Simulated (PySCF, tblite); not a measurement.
# C5H11BO2: geometry, infrared bands and NMR shifts

What infrared bands and NMR shifts should C5H11BO2 (`C=C(CC)CB(O)O`) show?

Programs: tblite 0.8.0 and PySCF 2.14.0, with density-fitted response routines of our own. Each step states its level of theory. These are calculated values for one molecule in the gas phase, unless marked as measured. Atoms are numbered from 0 throughout.

## 1. The molecule as given

19 atoms, charge 0, multiplicity 1; geometry from: force field or distance geometry start.

Bonds of the start (Å): C0–C1 1.33, C1–C2 1.50, C2–C3 1.47, C1–C4 1.47, C4–B5 1.57, B5–O6 1.46, B5–O7 1.43, C0–H8 1.09, C0–H9 1.10, C2–H10 1.13, C2–H11 1.10, C3–H12 1.12, C3–H13 1.11, C3–H14 1.11, C4–H15 1.13, C4–H16 1.11, O6–H17 0.99, O7–H18 1.00.

## 2. Geometry optimisation with GFN2-xTB

What the job is given:

```
{"job": {"kind": "relax", "xc": "GFN2-xTB", "basis": "xTB"}, "charge": 0, "multiplicity": 1}
C     -0.406400    -0.827100     0.958500
C      0.202400    -0.034600     0.073800
C      1.696400     0.130800     0.052700
C      2.431300    -0.637700     1.071800
C     -0.611200     0.705200    -0.908500
B     -2.150000     0.440100    -0.779100
O     -2.926400     1.399300    -0.000800
O     -2.852500    -0.568800    -1.510100
H      0.109900    -1.404500     1.720100
H     -1.502400    -0.875000     0.895300
H      1.933900     1.220700     0.220000
H      2.013800    -0.086600    -0.978800
H      3.490800    -0.693200     0.719200
H      2.463300    -0.135800     2.056000
H      2.110000    -1.689500     1.204300
H     -0.430800     1.792400    -0.663800
H     -0.223300     0.565000    -1.938800
H     -2.302700     2.055600     0.390200
H     -3.055900    -1.347000    -0.909700
```

Command:

```console
$ OMP_NUM_THREADS=1 python probes_run.py task.json out
```

The driver reads the jobs from task.json and runs them one after another.

Output:

```text
step      E/eV     max force
  0    -699.17655    2.984
  1    -699.59187    1.294
  2    -699.66444    0.836
  3    -699.69978    0.859
  4    -699.73632    0.477
  5    -699.76588    0.532
  6    -699.79342    0.638
  7    -699.84567    0.827
  8    -699.89511    1.011
  9    -699.94901    0.710
 10    -700.01731    0.737
 11    -700.07014    0.955
 12    -700.11234    1.299
 13    -699.96739    3.544
 14    -700.16788    0.394
 15    -700.18308    0.276
 16    -700.21167    0.358
 17    -700.21976    0.296
 18    -700.22997    0.177
 19    -700.23507    0.209
 20    -700.24418    0.270
 21    -700.25456    0.276
 22    -700.26620    0.265
 23    -700.27599    0.198
 24    -700.28415    0.242
 25    -700.29057    0.212
 26    -700.29512    0.158
 27    -700.29790    0.253
 28    -700.30039    0.112
 29    -700.30293    0.107
 30    -700.30637    0.152
 31    -700.30943    0.162
 32    -700.31280    0.158
 33    -700.31538    0.127
 34    -700.31732    0.097
 35    -700.31888    0.083
 36    -700.32054    0.097
 37    -700.32221    0.101
 38    -700.32367    0.076
 39    -700.32482    0.078
 40    -700.32576    0.071
 41    -700.32658    0.069
 42    -700.32729    0.069
 43    -700.32788    0.058
 44    -700.32842    0.049
 45    -700.32892    0.056
 46    -700.32933    0.045
 47    -700.32962    0.044
 48    -700.32984    0.036
 49    -700.33006    0.041
 50    -700.33028    0.037
 51    -700.33045    0.026
 52    -700.33056    0.027
 53    -700.33067    0.024
 54    -700.33080    0.035
 55    -700.33096    0.041
 56    -700.33110    0.037
 57    -700.33121    0.024
 58    -700.33134    0.032
 59    -700.33150    0.038
 60    -700.33169    0.035
 61    -700.33185    0.035
 62    -700.33199    0.030
 63    -700.33219    0.039
 64    -700.33250    0.054
 65    -700.33288    0.059
 66    -700.33325    0.049
 67    -700.33354    0.042
 68    -700.33381    0.044
 69    -700.33410    0.049
 70    -700.33448    0.062
 71    -700.33503    0.082
 72    -700.33595    0.100
 73    -700.33743    0.106
 74    -700.33923    0.101
 75    -700.33976    0.217
 76    -700.34061    0.155
 77    -700.34193    0.066
 78    -700.34251    0.067
 79    -700.34378    0.156
 80    -700.34476    0.098
 81    -700.34582    0.088
 82    -700.34631    0.066
 83    -700.34644    0.102
 84    -700.34679    0.041
 85    -700.34702    0.035
 86    -700.34730    0.035
 87    -700.34755    0.027
 88    -700.34775    0.033
 89    -700.34792    0.022
 90    -700.34803    0.025
 91    -700.34813    0.027
 92    -700.34825    0.027
 93    -700.34835    0.023
 94    -700.34844    0.024
 95    -700.34850    0.024
 96    -700.34856    0.024
 97    -700.34863    0.021
 98    -700.34872    0.021
 99    -700.34881    0.024
100    -700.34891    0.027
101    -700.34902    0.028
102    -700.34915    0.028
103    -700.34928    0.027
104    -700.34940    0.022
105    -700.34950    0.033
106    -700.34957    0.026
107    -700.34967    0.023
108    -700.34980    0.025
109    -700.35006    0.035
110    -700.35045    0.038
111    -700.35096    0.058
112    -700.35129    0.085
113    -700.35235    0.093
114    -700.35360    0.100
115    -700.35466    0.215
116    -700.35622    0.154
117    -700.35806    0.079
118    -700.35923    0.125
119    -700.36050    0.150
120    -700.36488    0.155
121    -700.36677    0.109
122    -700.36856    0.228
123    -700.37128    0.168
124    -700.37368    0.125
125    -700.37644    0.177
126    -700.37884    0.161
127    -700.38124    0.129
128    -700.38340    0.155
129    -700.38453    0.139
130    -700.38585    0.072
131    -700.38674    0.098
132    -700.38762    0.092
133    -700.38845    0.074
134    -700.38924    0.084
135    -700.39027    0.078
136    -700.39193    0.118
137    -700.39177    0.153
138    -700.39398    0.162
139    -700.39467    0.125
140    -700.39582    0.085
141    -700.39736    0.156
142    -700.39823    0.114
143    -700.39956    0.086
144    -700.40080    0.082
145    -700.40132    0.085
146    -700.40196    0.084
147    -700.40269    0.071
148    -700.40355    0.096
149    -700.40463    0.067
150    -700.40596    0.076
151    -700.40689    0.116
152    -700.40836    0.118
153    -700.40971    0.096
154    -700.41109    0.102
155    -700.41246    0.082
156    -700.41347    0.125
157    -700.41218    0.226
158    -700.41580    0.150
159    -700.41677    0.064
160    -700.41851    0.074
161    -700.42113    0.169
162    -700.42308    0.092
163    -700.42558    0.100
164    -700.42934    0.158
165    -700.43231    0.161
166    -700.43545    0.144
167    -700.43805    0.259
168    -700.43817    0.201
169    -700.44311    0.119
170    -700.44453    0.122
171    -700.44615    0.187
172    -700.44775    0.072
173    -700.44880    0.066
174    -700.45033    0.082
175    -700.45131    0.070
176    -700.45204    0.099
177    -700.45242    0.102
178    -700.45285    0.057
179    -700.45327    0.079
180    -700.45362    0.068
181    -700.45386    0.038
182    -700.45420    0.052
183    -700.45452    0.043
184    -700.45477    0.043
185    -700.45491    0.033
186    -700.45505    0.029
187    -700.45520    0.032
188    -700.45543    0.037
189    -700.45575    0.040
190    -700.45621    0.037
191    -700.45655    0.054
192    -700.45689    0.065
193    -700.45723    0.075
194    -700.45766    0.088
195    -700.45815    0.075
196    -700.45879    0.078
197    -700.45952    0.066
198    -700.46041    0.071
199    -700.46098    0.076
200    -700.46140    0.059
201    -700.46156    0.086
202    -700.46198    0.041
203    -700.46230    0.049
204    -700.46275    0.057
205    -700.46286    0.037
206    -700.46299    0.027
207    -700.46316    0.041
208    -700.46326    0.041
209    -700.46335    0.027
210    -700.46341    0.016
211    -700.46346    0.022
212    -700.46351    0.025
213    -700.46355    0.040
214    -700.46360    0.029
215    -700.46364    0.016
216    -700.46368    0.015
217    -700.46371    0.014
218    -700.46376    0.011
219    -700.46379    0.011
220    -700.46380    0.012
221    -700.46382    0.011
222    -700.46384    0.009
```

Relaxation path: (not every step is listed)

| step | energy from step 0 (eV) | largest force (eV/Å) |
| --- | --- | --- |
| 0 | 0.0000 | 2.9843 |
| 1 | -0.4153 | 1.2938 |
| 2 | -0.4879 | 0.8356 |
| 3 | -0.5232 | 0.8590 |
| 4 | -0.5598 | 0.4768 |
| 5 | -0.5893 | 0.5316 |
| 6 | -0.6169 | 0.6382 |
| 7 | -0.6691 | 0.8267 |
| 8 | -0.7186 | 1.0109 |
| 28 | -1.1238 | 0.1118 |
| 48 | -1.1533 | 0.0361 |
| 68 | -1.1573 | 0.0439 |
| 88 | -1.1712 | 0.0334 |
| 108 | -1.1732 | 0.0253 |
| 128 | -1.2069 | 0.1547 |
| 148 | -1.2270 | 0.0960 |
| 168 | -1.2616 | 0.2013 |
| 188 | -1.2789 | 0.0369 |
| 208 | -1.2867 | 0.0409 |
| 217 | -1.2872 | 0.0143 |
| 218 | -1.2872 | 0.0111 |
| 219 | -1.2872 | 0.0110 |
| 220 | -1.2872 | 0.0124 |
| 221 | -1.2873 | 0.0106 |
| 222 | -1.2873 | 0.0093 |

Close pairs (by a distance rule), those that changed most:

| bond | before (Å) | after (Å) | change (Å) |
| --- | --- | --- | --- |
| B5–O6 | 1.459 | 1.358 | -0.101 |
| B5–O7 | 1.430 | 1.347 | -0.083 |
| C2–C3 | 1.473 | 1.523 | +0.050 |
| O7–H18 | 1.004 | 0.958 | -0.045 |
| C4–B5 | 1.567 | 1.610 | +0.044 |
| C4–H15 | 1.129 | 1.089 | -0.040 |
| C2–H10 | 1.128 | 1.095 | -0.033 |
| C3–H12 | 1.118 | 1.088 | -0.030 |

The end geometry stands in the next job.

## 3. Infrared spectrum with GFN2-xTB

What the job is given:

```
{"job": {"kind": "ir", "xc": "GFN2-xTB", "basis": "xTB"}, "charge": 0, "multiplicity": 1}
C     -0.130128    -1.465220     1.012974
C      0.167340    -0.630787     0.026355
C      1.390937     0.244329    -0.006803
C      2.280368     0.185295     1.228282
C     -0.767277    -0.421476    -1.131720
B     -1.863535     0.708290    -0.792070
O     -2.322454     0.900710     0.471571
O     -2.351583     1.473678    -1.787402
H      0.500798    -1.604585     1.872271
H     -1.020376    -2.073007     0.980894
H      1.057585     1.274532    -0.167801
H      1.981265    -0.036472    -0.884750
H      3.130018     0.853385     1.103573
H      1.731978     0.492931     2.115855
H      2.659717    -0.822190     1.382214
H     -0.212200    -0.152801    -2.029019
H     -1.298800    -1.350324    -1.347324
H     -1.925797     0.329581     1.132423
H     -3.017660     2.103381    -1.507212
```

Output:

```text
mode    cm-1     km/mol
  1      38.1      0.96
  2      40.5      0.63
  3      63.0      0.72
  4     130.9      0.90
  5     263.5      0.13
  6     277.3      0.30
  7     295.3      6.03
  8     383.0     11.50
  9     393.4      6.81
 10     425.3      2.45
 11     474.9      7.48
 12     551.1      1.69
 13     595.1     17.73
 14     633.8    305.03
 15     681.4      6.02
 16     780.8     13.43
 17     815.5     11.20
 18     825.8     15.69
 19     867.7     41.49
 20     883.8     24.25
 21     956.6    107.98
 22     971.6     46.47
 23     981.1    129.74
 24    1057.4      2.55
 25    1072.4     17.20
 26    1087.8      1.51
 27    1115.1      4.61
 28    1204.8      1.50
 29    1228.7    349.89
 30    1244.3     91.33
 31    1255.7      2.78
 32    1313.2    444.65
 33    1356.0      3.98
 34    1407.0      3.21
 35    1424.5      3.32
 36    1466.4      3.41
 37    1477.4      5.29
 38    1506.4      2.06
 39    1513.5      2.67
 40    1719.2     35.87
 41    2935.6     34.36
 42    2957.8     28.93
 43    2978.4     35.13
 44    3016.2     32.68
 45    3029.1     47.94
 46    3034.0     43.84
 47    3038.9     24.22
 48    3094.8     41.42
 49    3136.6     37.56
 50    3570.5     37.03
 51    3603.7     14.18
```

The strongest bands and the atoms that carry them (share of the mass-weighted mode):

| cm⁻¹ | km/mol | atoms |
| --- | --- | --- |
| 634 | 305.0 | H18 67 %, H17 11 % |
| 957 | 108.0 | H18 54 %, O7 20 %, O6 11 % |
| 972 | 46.5 | H8 22 %, H9 16 %, C4 16 %, C0 14 % |
| 981 | 129.7 | H17 67 %, O6 10 % |
| 1229 | 349.9 | B5 49 %, O6 13 % |
| 1244 | 91.3 | H10 24 %, C1 24 %, B5 15 % |
| 1313 | 444.6 | B5 63 %, O7 14 % |
| 3029 | 47.9 | H12 68 %, H13 17 % |

## 4. Shielding tensors: PBE0/pcSseg-1

The job, as its differences from that of step 3:

```diff
@@ -1,2 +1,2 @@
-{"job": {"kind": "ir", "xc": "GFN2-xTB", "basis": "xTB"}, "charge": 0, "multiplicity": 1}
+{"job": {"kind": "nmr", "xc": "PBE0", "basis": "pcSseg-1"}, "charge": 0, "multiplicity": 1}
 C     -0.130128    -1.465220     1.012974
```

Level: GIAO PBE0/pcSseg-1 NMR shielding, non-relativistic, gas phase.

Output:

```text
coarse grid: 15512 points
cycle   1  E = -371.8544219022  dE =  9.693e-01  |g| = 9.082e-01  |ddm| = 3.762e+00
cycle   2  E = -371.7576303204  dE =  9.679e-02  |g| = 1.189e+00  |ddm| = 1.374e+00
cycle   3  E = -372.0118621991  dE = -2.542e-01  |g| = 9.807e-02  |ddm| = 8.064e-01
cycle   4  E = -372.0138042033  dE = -1.942e-03  |g| = 3.250e-02  |ddm| = 1.063e-01
cycle   5  E = -372.0140420204  dE = -2.378e-04  |g| = 1.111e-02  |ddm| = 3.628e-02
cycle   6  E = -372.0140673514  dE = -2.533e-05  |g| = 4.053e-03  |ddm| = 1.151e-02
cycle   7  E = -372.0140713162  dE = -3.965e-06  |g| = 5.442e-04  |ddm| = 3.809e-03
final grid: 148760 points
cycle   8  E = -372.0806039546  dE = -6.461e-05  |g| = 1.039e-02  |ddm| = 3.608e-02
cycle   9  E = -372.0805914814  dE =  1.247e-05  |g| = 1.317e-02  |ddm| = 1.802e-02
cycle  10  E = -372.0806286230  dE = -3.714e-05  |g| = 1.328e-03  |ddm| = 1.015e-02
cycle  11  E = -372.0806289539  dE = -3.309e-07  |g| = 2.808e-04  |ddm| = 1.024e-03
cycle  12  E = -372.0806289678  dE = -1.389e-08  |g| = 1.449e-04  |ddm| = 3.625e-04
cycle  13  E = -372.0806289728  dE = -5.030e-09  |g| = 3.141e-05  |ddm| = 1.521e-04
cycle  14  E = -372.0806289731  dE = -2.208e-10  |g| = 6.043e-06  |ddm| = 3.434e-05
converged SCF energy = -372.0806289731

GIAO shielding tensors (ppm)
atom      isotropic    diamagn.    paramagn.     s11        s22        s33       span
  0 C       78.978     255.736    -176.758    -21.870     97.297    161.506    183.376
  1 C       21.737     264.965    -243.227    -99.347      4.520    160.039    259.386
  2 C      152.698     248.804     -96.106    140.564    145.446    172.084     31.519
  3 C      174.056     247.621     -73.565    167.501    170.464    184.203     16.702
  4 C      156.242     253.712     -97.470    139.907    144.261    184.557     44.650
  5 B       72.042     195.439    -123.397     56.536     63.932     95.658     39.122
  6 O      207.305     391.335    -184.030     75.642    241.723    304.548    228.906
  7 O      221.951     383.215    -161.264    120.538    259.733    285.581    165.043
  8 H       26.806      33.830      -7.024     24.514     25.027     30.878      6.364
  9 H       26.811      33.175      -6.365     23.954     25.382     31.096      7.142
 10 H       29.810      33.259      -3.449     24.765     31.049     33.617      8.852
 11 H       29.584      31.681      -2.097     24.338     29.818     34.596     10.258
 12 H       30.510      28.288       2.222     25.733     28.090     37.706     11.973
 13 H       30.727      31.378      -0.651     26.668     29.165     36.349      9.681
 14 H       30.478      30.291       0.188     26.395     28.487     36.554     10.160
 15 H       30.014      33.177      -3.162     26.208     29.911     33.923      7.715
 16 H       29.736      32.064      -2.328     25.786     28.434     34.987      9.201
 17 H       26.448      34.830      -8.383     18.571     26.223     34.549     15.978
 18 H       27.545      29.198      -1.653     21.567     23.030     38.039     16.473
```

Run time: 68 s. Hardware: 1 thread of Arm Neoverse N1, shared host; peak memory 0.89 GiB.

The references, computed at this level on geometries of the same kind, shield at (ppm): ¹H TMS 31.72, ¹³C TMS 186.9, ¹⁷O H2O 336.1, ¹¹B BF3·OEt2 100.1. Their shielding less the atom's gives the shift. The references are single molecules in the gas phase, so shifts against H2O, NH3, PH3, H3PO4 or CFCl3 are not on the usual liquid scales and can be off by tens of ppm. Atoms listed in one row are averaged.

| atoms | environment | σ (ppm) | δ (ppm) | δ scaled to CDCl3 |
| --- | --- | --- | --- | --- |
| C1 | fully substituted alkene carbon | 21.7 | 165.2 | 159.3 |
| C0 | terminal =CH2 carbon | 79.0 | 107.9 | 103.4 |
| C2 | allylic sp3 CH2 | 152.7 | 34.2 | 31.5 |
| C4 | allylic sp3 CH2 bonded to B | 156.2 | 30.7 | 28.0 |
| C3 | methyl carbon | 174.1 | 12.9 | 10.6 |
| H8 | hydrogen on a terminal =CH2 carbon | 26.81 | 4.91 | 4.74 |
| H9 | hydrogen on a terminal =CH2 carbon | 26.81 | 4.91 | 4.73 |
| H17, H18 | hydrogen on an oxygen bonded to B | 27.00 | 4.72 | – |
| H10, H11 | hydrogen on an allylic sp3 CH2 | 29.70 | 2.02 | 2.01 |
| H15, H16 | hydrogen on an allylic sp3 CH2 bonded to B | 29.87 | 1.84 | 1.84 |
| H12, H13, H14 | hydrogen on a methyl carbon | 30.57 | 1.15 | 1.18 |
| B5 | boron bonded to C, 2 O | 72.0 | 28.0 | – |
| O6, O7 | oxygen bonded to B, H | 214.6 | 121.5 | – |

The scaled column applies a straight-line fit of computed shieldings to shifts measured in CDCl3 (root-mean-square error 0.16 ppm for H, 1.9 ppm for C).

The run also stored atomic charges by several schemes (e):

| atoms | Mulliken | IAO | Hirshfeld | ESP fit |
| --- | --- | --- | --- | --- |
| C0 | -0.12 | -0.39 | -0.13 | -0.64 |
| C1 | -0.44 | 0.05 | 0.02 | 0.24 |
| C2 | -0.18 | -0.26 | -0.06 | 0.11 |
| C3 | -0.28 | -0.42 | -0.12 | -0.34 |
| C4 | -0.33 | -0.44 | -0.15 | -0.64 |
| B5 | 0.56 | 0.51 | 0.25 | 0.81 |
| O6, O7 | -0.41 | -0.55 | -0.26 | -0.74 |

Mayer bond orders: C0–C1 1.94, C1–C2 1.00, C2–C3 1.08, C1–C4 1.05, C4–B5 0.90, B5–O6 1.25, B5–O7 1.26.

The fields below are evaluated on a grid from the run's orbitals.

Frontier orbitals at PBE0/pcSseg-1, with the share of their density that lies nearest to each atom:

| orbital | energy (eV) | lies on |
| --- | --- | --- |
| HOMO | -7.19 | C0 38 %; C1 26 % |
| LUMO | 0.33 | C1 34 %; C0 19 %; H8, H9 about 8 % each |

ELF in a plane through or near 6 of the atoms.

Values, 10 rows by 14 columns:
```
0.00 0.00 0.00 0.00 0.00 0.00 0.00 0.00 0.00 0.00 0.00 0.00 0.00 0.00
0.00 0.00 0.00 0.00 0.00 0.00 0.00 0.00 0.00 0.00 0.00 0.00 0.00 0.00
0.00 0.00 0.00 0.10 0.05 0.00 0.31 0.07 0.00 0.01 0.09 0.00 0.00 0.00
0.00 0.00 0.12 0.99 0.94 0.11 1.00 0.90 0.01 0.42 0.77 0.34 0.01 0.00
0.00 0.00 0.04 0.59 0.41 0.85 0.75 0.10 0.26 0.36 0.72 0.74 0.05 0.00
0.00 0.00 0.06 0.80 0.69 0.23 0.42 0.45 0.23 0.15 0.27 0.09 0.00 0.00
0.00 0.00 0.00 0.06 0.03 0.94 0.66 0.61 0.04 0.20 0.16 0.00 0.00 0.00
0.00 0.00 0.00 0.00 0.61 0.99 0.46 0.77 0.02 0.00 0.00 0.00 0.00 0.00
0.00 0.00 0.00 0.00 0.00 0.03 0.03 0.29 0.01 0.00 0.00 0.00 0.00 0.00
0.00 0.00 0.00 0.00 0.00 0.00 0.00 0.00 0.00 0.00 0.00 0.00 0.00 0.00
```
The map spans 12.7 Å across and 10.1 Å up, centred on the molecule. Atoms in the plane (x, y in Å): C3 (-2.5, 0.5), B5 (2.2, 0.2), O7 (3.2, 1.1), H8 (-1.5, -1.9), H10 (-0.6, 1.5), H12 (-3.0, 1.4).

log10 of the density (e/Å³) in the same plane.

Ten even steps from '0' (-4.0) to '9' (1.4):
```
0000000000000000000000000000
0000000000000000000000000000
0000000000000000000000000000
0000000111111110000000000000
0000122332233322112333210000
0000234444445543223454421000
0001345665567654345676543000
0002346776677754456788653100
0002346787777654566788653100
0002346787766655679776543000
0001345776656665677665432000
0001234555556665566654310000
0000123445677765555542100000
0000012345777665444331000000
0000001245666665322210000000
0000000134455554321000000000
0000000012233333210000000000
0000000000111211000000000000
0000000000000000000000000000
0000000000000000000000000000
```
The map spans 12.7 Å across and 10.1 Å up, centred on the molecule. Atoms in the plane (x, y in Å): C3 (-2.5, 0.5), B5 (2.2, 0.2), O7 (3.2, 1.1), H8 (-1.5, -1.9), H10 (-0.6, 1.5), H12 (-3.0, 1.4).

On the surface of density 0.002 e/bohr³ the electrostatic potential runs from -1.33 V near O7 to 1.82 V near H18.

## 5. Results

| quantity | value |
| --- | --- |
| strongest single infrared mode (GFN2-xTB) | 1313 cm⁻¹, 445 km/mol |
| zero-point energy (GFN2-xTB) | 98.9 kcal/mol |
| ¹³C shifts against TMS (PBE0/pcSseg-1) | 165.2, 107.9, 34.2, 30.7, 12.9 ppm |
| ¹H shifts against TMS (PBE0/pcSseg-1, means over atoms taken as alike) | 4.91, 4.91, 4.72, 2.02, 1.84, 1.15 ppm |
| ¹¹B shifts against BF3·OEt2 (PBE0/pcSseg-1) | 28.0 ppm |
| ¹⁷O shifts against H2O (PBE0/pcSseg-1, means over atoms taken as alike) | 121.5 ppm |
| surface potential, least and greatest | -1.33 V and 1.82 V |

In words: Over 222 steps the energy fell by 1.287 eV; of the close pairs, B5–O6 changed most, 1.459 to 1.358 Å. All 51 modes are real, so the xTB geometry is a minimum. The strongest single mode, at 1313 cm⁻¹, moves mainly B5. Unscaled tight-binding wavenumbers are off by several per cent, some by more. Its intensities can rank the bands wrongly. At PBE0/pcSseg-1: The largest span, 259 ppm, is at C1, where the paramagnetic term is -243 ppm.
